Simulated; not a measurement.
# LuSb (zincblende): response to moved atoms and strain, part 2 of 2

How does LuSb (zincblende) push back when it is distorted? Each run changes the relaxed cell in one way. The start comes from a prototype table, not from a measured structure.

DFT PBE, scalar-relativistic, plane waves, PAW. Earlier steps stand in the parts before.

**6. All atoms moved at random (σ = 0.15 Å), cell strained at random (1 %)**

Input file input.yaml:

```yaml
crystal:
  lattice:
    - [0.0174560455, 3.4383913997, 3.4498775205]
    - [3.4605683843, 0.0140979501, 3.4532356159]
    - [3.4418739534, 3.4230550643, 0.032792381]
  atoms:
    - { symbol: Lu, position: [-0.003014698, -0.0445437325, 0.0505114523] }
    - { symbol: Sb, position: [0.253014698, 0.2945437325, 0.1994885477] }
basis:
  ecutwfc: 420
  ecutrho_ratio: 4
kpoints:
  mp_grid: { grid: [10, 10, 10] }
hamiltonian:
  xc: pbe
scf:
  occupations: { method: gaussian, width: 0.05 }
output:
  forces: true
  stress: true
  eigenvalues: true
```

Run with:

```console
> dft run input.yaml --threads 2 --pin off --max-ram 2662MiB --backend cpu --events-out ev --progress --plain --runs-dir out
```

The log of the run, cut to the lines that bear on the results:

```text
Warning: RAYON_NUM_THREADS=2 ignored (pool sized by the plan → 2); use --threads N
[...]
Pseudopotentials: kind: paw
Pseudopotential: Lu, paw, valence charge 25, recommended cutoff 420 eV (normal), Lu.paw
Pseudopotential: Sb, paw, valence charge 15, recommended cutoff 420 eV (normal), Sb.paw
Functional definition: PBE
[...]
Crystal: 2 atoms, lattice volume = 80.970 Å³
Basis set: ecut = 420 eV, 1575 PW (Γ), exchange–correlation on 72×72×72 points (8 copies of the dense FFT grid, shifted against one another)
Bands: 24, of which v1, the nominal top of the filled ones, is band 20 counted from 1 (19 counted from 0)
Symmetry: 1 space group operations
Space group: P1 (ITA 1), of the structure as read, at distance tolerance 4.3e-5 Å
k-points: 504 of 1000 (time reversal used)
[...]
SCF iter   1: F=—  HF=-21217.416592 eV  |F-HF|=—  |Δ(HF+E_count)|=         —  Δρ=2.70e-3  dr2=6.29e-3  ethr=1.77e-3  ⟨swp⟩=6.0  Hψ=61875  notcnv=0
[...]
SCF iter   7: F=-21217.415371 eV  HF=-21217.415371 eV  |F-HF|=1.63e-8  |Δ(HF+E_count)|=   4.21e-8  Δρ=5.15e-6  dr2=1.46e-8  ethr=2.50e-10  ⟨swp⟩=9.1  Hψ=79229  notcnv=0
[...]
SCF converged after 7 iterations
Free energy (F): -21217.415371 eV
[...]
E sigma→0 (E₀):  -21217.415371 eV
Fermi energy:    7.390250 eV
[...]
--- Forces (eV/Å), atoms counted from 1 ---
  atom   1  Lu     1.33920374    -1.66254513     1.75517640
  atom   2  Sb    -1.33919282     1.66252814    -1.75515604
[...]
--- Stress (GPa, compression-positive) ---
        3.504528      -5.358918       5.103146
       -5.358918       0.782211      -1.837902
        5.103146      -1.837902       0.759986
  P = ⅓ Tr σ = 1.6822 GPa (16.822 kbar)
--- Band table (eV; the first three rows and the last of 504) ---
  k-point 0: bands = ["-49.5194", "-20.6258", "-20.4577", "-20.3957", "-20.2799", "-20.2778", "-20.1456", "-20.0006", "-19.8546", "-1.7478", "1.7399", "1.7470", "1.7577", "1.7653", "1.7716", "1.8011", "1.8111", "5.8631", "5.9236", "6.5398", "8.9353", "9.5260", "9.6103", "11.6840"]
[...]
```

It took 51 s on 2 threads of Arm Neoverse V2, shared host; peak memory 1.1 GiB.

This gives: volume 40.485 Å³/atom, pressure 1.68 GPa, mesh gap 1.30 eV.

Forces on the atoms, as numbers:

```csv
atom,x (eV/Å),y (eV/Å),z (eV/Å)
Lu1,1.339,-1.663,1.755
Sb2,-1.339,1.663,-1.755
```

**7. All atoms moved at random (σ = 0.03 Å), cell strained at random (1 %)**

Input file input.yaml:

```yaml
crystal:
  lattice:
    - [0.0229951603, 3.4393251444, 3.4218024899]
    - [3.4457738813, -0.0169174779, 3.4617151281]
    - [3.4169428727, 3.450406774, 0.0119135307]
  atoms:
    - { symbol: Lu, position: [0.0006506523, 0.0053520574, -0.0060535304] }
    - { symbol: Sb, position: [0.2493493477, 0.2446479426, 0.2560535304] }
basis:
  ecutwfc: 420
  ecutrho_ratio: 4
kpoints:
  mp_grid: { grid: [10, 10, 10] }
hamiltonian:
  xc: pbe
scf:
  occupations: { method: gaussian, width: 0.05 }
output:
  forces: true
  stress: true
  eigenvalues: true
```

Run with:

```console
> dft run input.yaml --threads 2 --pin off --max-ram 2662MiB --backend cpu --events-out ev --progress --plain --runs-dir out
```

The log of the run:

```text
Warning: RAYON_NUM_THREADS=2 ignored (pool sized by the plan → 2); use --threads N
[... 9 set-up lines as earlier in the session ...]
Crystal: 2 atoms, lattice volume = 81.147 Å³
Basis set: ecut = 420 eV, 1585 PW (Γ), exchange–correlation on 72×72×72 points (8 copies of the dense FFT grid, shifted against one another)
Bands: 24, of which v1, the nominal top of the filled ones, is band 20 counted from 1 (19 counted from 0)
[... 2 set-up lines as earlier in the session ...]
k-points: 504 of 1000 (time reversal used)
[... 8 set-up lines as earlier in the session ...]
SCF iter   1: F=—  HF=-21217.914139 eV  |F-HF|=—  |Δ(HF+E_count)|=         —  Δρ=2.28e-3  dr2=6.59e-3  ethr=1.77e-3  ⟨swp⟩=6.1  Hψ=62276  notcnv=0
preconditioner: auto → none  [insulator: Δε(μ)=1.550 eV  Ē_g=16.804 eV  σ=0.050 eV  W_gap=1.00  n_scr=14 (ndim 8)  ℏωp=25.4 eV  f_vac=0.178  D(μ)=0.00/eV (n_scr^D=0)  ε∞_Penn≈3.3]
SCF iter   2: F=—  HF=-21217.913396 eV  |F-HF|=—  |Δ(HF+E_count)|=   7.44e-4  Δρ=1.24e-3  dr2=1.36e-3  ethr=1.65e-5  ⟨swp⟩=3.7  Hψ=37442  notcnv=0
SCF iter   3: F=—  HF=-21217.913268 eV  |F-HF|=—  |Δ(HF+E_count)|=   1.27e-4  Δρ=7.08e-4  dr2=3.98e-4  ethr=3.40e-6  ⟨swp⟩=3.0  Hψ=25815  notcnv=0
SCF iter   4: F=—  HF=-21217.913312 eV  |F-HF|=—  |Δ(HF+E_count)|=   4.35e-5  Δρ=2.51e-4  dr2=7.19e-5  ethr=9.96e-7  ⟨swp⟩=2.2  Hψ=23589  notcnv=0
SCF iter   5: F=—  HF=-21217.913338 eV  |F-HF|=—  |Δ(HF+E_count)|=   2.64e-5  Δρ=6.29e-5  dr2=3.17e-6  ethr=1.80e-7  ⟨swp⟩=2.0  Hψ=17674  notcnv=0
SCF iter   6: F=—  HF=-21217.913342 eV  |F-HF|=—  |Δ(HF+E_count)|=   3.48e-6  Δρ=1.21e-5  dr2=9.35e-8  ethr=2.50e-10  ⟨swp⟩=8.6  Hψ=96396  notcnv=0
SCF iter   7: F=-21217.913342 eV  HF=-21217.913342 eV  |F-HF|=3.35e-9  |Δ(HF+E_count)|=   1.31e-7  Δρ=3.36e-6  dr2=5.06e-9  ethr=2.34e-10  ⟨swp⟩=7.2  Hψ=70230  notcnv=0
SCF 1 converged in 7 iterations: F = -21217.913342 eV  dr2 = 5.06e-9
SCF converged after 7 iterations
Free energy (F): -21217.913342 eV
Harris-Foulkes:  -21217.913342 eV  (|F-HF|=3.35e-9)
Internal energy: -21217.913342 eV  (E = F + TS)
E sigma→0 (E₀):  -21217.913342 eV
Fermi energy:    7.203224 eV
--- Per-component energies (eV) ---
  E_band       = -366.784827
  E_kinetic    = 622.805444
  E_local      = -10093.783941  (includes V_loc(G=0)·N_el)
  E_nonlocal   = 940.697711
  E_hartree    = 4330.373776
  E_xc         = -355.217887
  E_vxc        = -352.672571  (∫ρ·V_xc dr)
  E_paw        = -11951.233362  (= ΣΔE_a)
  E_vpaw       = -144.575857  (= ΣTr[D̂ρ^β])
  E_aug_tail   = 0.000033  (compensation charges beyond the density's cutoff)
  E_ewald      = -4711.555117
  E_smearing   = -0.000000  (= −TS)
  E_closure    = -0.000000  (closes the sum)
  Σ components = -21217.913342   (vs F -21217.913342, Δ=0.00e0)
--- Forces (eV/Å), atoms counted from 1 ---
  atom   1  Lu    -0.00439365     0.31019894    -0.22408749
  atom   2  Sb     0.00439847    -0.31017059     0.22405512
  max |Σ_I F_I| component: 3.24e-5 eV/Å
--- Stress (GPa, compression-positive) ---
       -0.354636       0.660488      -1.014411
        0.660488      -0.448713       0.105541
       -1.014411       0.105541      -0.417357
  P = ⅓ Tr σ = -0.4069 GPa (-4.069 kbar)
--- Band table (eV; the first three rows and the last of 504) ---
  k-point 0: bands = ["-49.5424", "-20.4408", "-20.4241", "-20.4086", "-20.2440", "-20.2433", "-20.0530", "-20.0249", "-20.0055", "-1.7089", "1.7368", "1.7389", "1.7394", "1.7489", "1.7530", "1.7583", "1.7713", "6.0126", "6.0542", "6.0796", "9.0783", "9.5472", "9.5873", "12.7978"]
  k-point 1: bands = ["-49.5424", "-20.4329", "-20.4214", "-20.4061", "-20.2440", "-20.2434", "-20.0555", "-20.0278", "-20.0154", "-1.6509", "1.7368", "1.7393", "1.7399", "1.7489", "1.7524", "1.7576", "1.7714", "5.7670", "6.0797", "6.1041", "9.4237", "9.5014", "9.5393", "12.3244"]
  k-point 2: bands = ["-49.5424", "-20.4168", "-20.4092", "-20.3978", "-20.2441", "-20.2437", "-20.0632", "-20.0440", "-20.0340", "-1.4920", "1.7372", "1.7403", "1.7410", "1.7488", "1.7509", "1.7560", "1.7710", "5.2648", "6.1483", "6.1662", "9.4159", "9.4300", "10.2083", "11.1356"]
  k-point 503: bands = ["-49.5423", "-20.4167", "-20.3940", "-20.2829", "-20.2447", "-20.2434", "-20.1881", "-20.0643", "-20.0330", "-1.0449", "1.7384", "1.7403", "1.7457", "1.7484", "1.7507", "1.7548", "1.7615", "4.3600", "6.2007", "6.2766", "9.1873", "9.7515", "9.8405", "10.9877"]
```

It took 59 s on 2 threads of Arm Neoverse V2, shared host; peak memory 1.1 GiB.

This gives: volume 40.573 Å³/atom, pressure -0.41 GPa, gap on the mesh 1.55 eV.

Forces on the atoms, as numbers:

| atom | x (eV/Å) | y (eV/Å) | z (eV/Å) |
| --- | --- | --- | --- |
| Lu1 | -0.004 | 0.310 | -0.224 |
| Sb2 | 0.004 | -0.310 | 0.224 |

**8. The distortions side by side**

This closing draws on all 2 parts.

| change | change of free energy (meV/atom) | largest force (eV/Å) | largest change of stress (GPa) |
| --- | --- | --- | --- |
| atom 1 (Lu) moved 0.02 Å along y | 0.54 | 0.108 | 0.32 |
| atom 1 (Lu) moved 0.12 Å along x | 19.41 | 0.645 | 1.95 |
| strain e2 = +0.01, atoms carried along | 0.53 | 0.000 | 0.43 |
| strain e2 = -0.01, atoms carried along | 0.54 | 0.000 | 0.43 |
| all atoms moved at random (σ = 0.15 Å), cell strained at random (1 %) | 257.25 | 2.764 | 5.36 |
| all atoms moved at random (σ = 0.03 Å), cell strained at random (1 %) | 8.27 | 0.383 | 1.01 |

Moving atom 1 by 0.02 Å meets a restoring force of 0.108 eV/Å along the move, a force constant of about 5.4 eV/Å². Moving atom 1 by 0.12 Å meets a restoring force of 0.645 eV/Å along the move, a force constant of about 5.4 eV/Å². The strain e2 = +0.01 changes that stress component by -0.43 GPa (compression positive), a ratio of 43 GPa; that is a secant over a finite strain with the atoms carried along, not the elastic constant. The strain e2 = -0.01 changes that stress component by +0.43 GPa (compression positive), a ratio of 43 GPa; that is a secant over a finite strain with the atoms carried along, not the elastic constant. No change lowers the energy by more than 0.5 meV/atom; other distortions weren't tried. Spin–orbit coupling is left out, though the cell holds Lu; it splits the 4f levels.
